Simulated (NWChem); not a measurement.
```
       SMILES  formula       geometry optimised at
-  ----------  -------  --------------------------
A    [Cl][Rb]     RbCl               PBE0/def2-SVP
B    [Mg]=[O]      MgO  B3LYP/6-31G* (spherical d)
C     CS[Te]O  CH4OSTe               PBE0/def2-SVP
D  BrC(F)(F)F    CBrF3         PBE-D3(BJ)/def2-SVP
```

### Question
Rank by lowest singlet excitation energy, lowest first, as NWChem gives it at Hartree-Fock/def2-SVP, CIS; def2 core potentials past Kr. Flexible species stand in one conformer each, which need not be the lowest.

### Answer
B (0.72 eV), C (3.99 eV), A (5.20 eV), D (7.16 eV)
